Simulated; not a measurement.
# SnB23N24: the cost of one run

Method: DFT, PBE, plane-wave PAW, default files, scalar-relativistic, as far as a step names no other.

## 1. The system as given

The structure is triclinic, space group P1 (No. 1). Conventional cell: a = 7.505 Å, b = 8.224 Å, c = 9.025 Å, α = 97.26°, β = 106.13°, γ = 117.14°. Around Sn (site symmetry 1) lie 3 N at 1.44 Å. Around B (site symmetry 1) lie 3 N at 1.44 Å. Only part of the 48 independent sites is listed.

As a file:

```xyz
48
Lattice="0.0000 6.9906 4.3322 3.7549 0.0000 6.4983 5.0065 13.9813 0.0000" Properties=species:S:1:pos:R:3 pbc="T T T"
Sn    1.2516    3.4953    0.0002
B     2.5033    6.9906    0.0002
B     3.7549   10.4859    0.0002
B     5.0065   13.9813    0.0002
B     2.5033    3.4953    2.1663
B     3.7549    6.9906    2.1663
B     5.0065   10.4859    2.1663
B     6.2582   13.9813    2.1663
B     3.7549    3.4953    4.3324
B     5.0065    6.9906    4.3324
B     6.2582   10.4859    4.3324
B     7.5098   13.9813    4.3324
B     1.2516    6.9906    2.1663
B     2.5033   10.4859    2.1663
B     3.7549   13.9813    2.1663
B     5.0065   17.4766    2.1663
B     2.5033    6.9906    4.3324
B     3.7549   10.4859    4.3324
B     5.0065   13.9813    4.3324
B     6.2582   17.4766    4.3324
B     3.7549    6.9906    6.4985
B     5.0065   10.4859    6.4985
B     6.2582   13.9813    6.4985
B     7.5098   17.4766    6.4985
N     1.2516    3.4953    2.8881
N     2.5033    6.9906    2.8881
N     3.7549   10.4859    2.8881
N     5.0065   13.9813    2.8881
N     2.5033    3.4953    5.0541
N     3.7549    6.9906    5.0541
N     5.0065   10.4859    5.0541
N     6.2582   13.9813    5.0541
N     3.7549    3.4953    7.2202
N     5.0065    6.9906    7.2202
N     6.2582   10.4859    7.2202
N     7.5098   13.9813    7.2202
N     1.2516    6.9906    5.0541
N     2.5033   10.4859    5.0541
N     3.7549   13.9813    5.0541
N     5.0065   17.4766    5.0541
N     2.5033    6.9906    7.2202
N     3.7549   10.4859    7.2202
N     5.0065   13.9813    7.2202
N     6.2582   17.4766    7.2202
N     3.7549    6.9906    9.3863
N     5.0065   10.4859    9.3863
N     6.2582   13.9813    9.3863
N     7.5098   17.4766    9.3863
```

Atom 1 of the input is the impurity.

## 2. Single point at the given positions

Contents of input.yaml:

```yaml
crystal:
  lattice:
    - [0.0, 6.99063166, 4.33218248]
    - [3.7548963, 0.0, 6.49827372]
    - [5.0065284, 13.98126332, 0.0]
  atoms:
    - { symbol: Sn, position: [2.4325e-05, 1.62167e-05, 0.2499878375] }
    - { symbol: B, position: [2.4325e-05, 1.62167e-05, 0.4999878375] }
    - { symbol: B, position: [2.4325e-05, 1.62167e-05, 0.7499878375] }
    - { symbol: B, position: [2.4325e-05, 1.62167e-05, 0.9999878375] }
    - { symbol: B, position: [2.4325e-05, 0.33334955, 0.2499878375] }
    - { symbol: B, position: [2.4325e-05, 0.33334955, 0.4999878375] }
    - { symbol: B, position: [2.4325e-05, 0.33334955, 0.7499878375] }
    - { symbol: B, position: [2.4325e-05, 0.33334955, 0.9999878375] }
    - { symbol: B, position: [2.4325e-05, 0.6666828833, 0.2499878375] }
    - { symbol: B, position: [2.4325e-05, 0.6666828833, 0.4999878375] }
    - { symbol: B, position: [2.4325e-05, 0.6666828833, 0.7499878375] }
    - { symbol: B, position: [2.4325e-05, 0.6666828833, 0.9999878375] }
    - { symbol: B, position: [0.500024325, 1.62167e-05, 0.2499878375] }
    - { symbol: B, position: [0.500024325, 1.62167e-05, 0.4999878375] }
    - { symbol: B, position: [0.500024325, 1.62167e-05, 0.7499878375] }
    - { symbol: B, position: [0.500024325, 1.62167e-05, 0.9999878375] }
    - { symbol: B, position: [0.500024325, 0.33334955, 0.2499878375] }
    - { symbol: B, position: [0.500024325, 0.33334955, 0.4999878375] }
    - { symbol: B, position: [0.500024325, 0.33334955, 0.7499878375] }
    - { symbol: B, position: [0.500024325, 0.33334955, 0.9999878375] }
    - { symbol: B, position: [0.500024325, 0.6666828833, 0.2499878375] }
    - { symbol: B, position: [0.500024325, 0.6666828833, 0.4999878375] }
    - { symbol: B, position: [0.500024325, 0.6666828833, 0.7499878375] }
    - { symbol: B, position: [0.500024325, 0.6666828833, 0.9999878375] }
    - { symbol: "N", position: [0.33332567, 0.2222171133, 0.083337165] }
    - { symbol: "N", position: [0.33332567, 0.2222171133, 0.333337165] }
    - { symbol: "N", position: [0.33332567, 0.2222171133, 0.583337165] }
    - { symbol: "N", position: [0.33332567, 0.2222171133, 0.833337165] }
    - { symbol: "N", position: [0.33332567, 0.5555504467, 0.083337165] }
    - { symbol: "N", position: [0.33332567, 0.5555504467, 0.333337165] }
    - { symbol: "N", position: [0.33332567, 0.5555504467, 0.583337165] }
    - { symbol: "N", position: [0.33332567, 0.5555504467, 0.833337165] }
    - { symbol: "N", position: [0.33332567, 0.88888378, 0.083337165] }
    - { symbol: "N", position: [0.33332567, 0.88888378, 0.333337165] }
    - { symbol: "N", position: [0.33332567, 0.88888378, 0.583337165] }
    - { symbol: "N", position: [0.33332567, 0.88888378, 0.833337165] }
    - { symbol: "N", position: [0.83332567, 0.2222171133, 0.083337165] }
    - { symbol: "N", position: [0.83332567, 0.2222171133, 0.333337165] }
    - { symbol: "N", position: [0.83332567, 0.2222171133, 0.583337165] }
    - { symbol: "N", position: [0.83332567, 0.2222171133, 0.833337165] }
    - { symbol: "N", position: [0.83332567, 0.5555504467, 0.083337165] }
    - { symbol: "N", position: [0.83332567, 0.5555504467, 0.333337165] }
    - { symbol: "N", position: [0.83332567, 0.5555504467, 0.583337165] }
    - { symbol: "N", position: [0.83332567, 0.5555504467, 0.833337165] }
    - { symbol: "N", position: [0.83332567, 0.88888378, 0.083337165] }
    - { symbol: "N", position: [0.83332567, 0.88888378, 0.333337165] }
    - { symbol: "N", position: [0.83332567, 0.88888378, 0.583337165] }
    - { symbol: "N", position: [0.83332567, 0.88888378, 0.833337165] }
total_charge: 1
kpoints:
  mp_grid: { grid: [4, 3, 2] }
scf:
  occupations: { method: fermi_dirac, width: 0.01 }
hamiltonian:
  xc: pbe
  pseudopotentials: { kind: paw }
output:
  forces: true
  stress: true
  populations: true
  efg:
    quadrupole_moments_barn: { Sn: -0.132, B: 0.04059, "N": 0.02044 }
    contact_densities: true
```

Started as:

```bash
$ dft run input.yaml --threads 1 --pin off --max-ram 3072MiB --backend cpu --events-out ev --progress --plain --runs-dir out
```

Q: Estimate wall time and peak memory on 1 thread of Intel Xeon Platinum 8259CL at 2.50GHz (Skylake/Cascade Lake), shared host.

About 2.3 min, with a peak of 1.3 GiB.
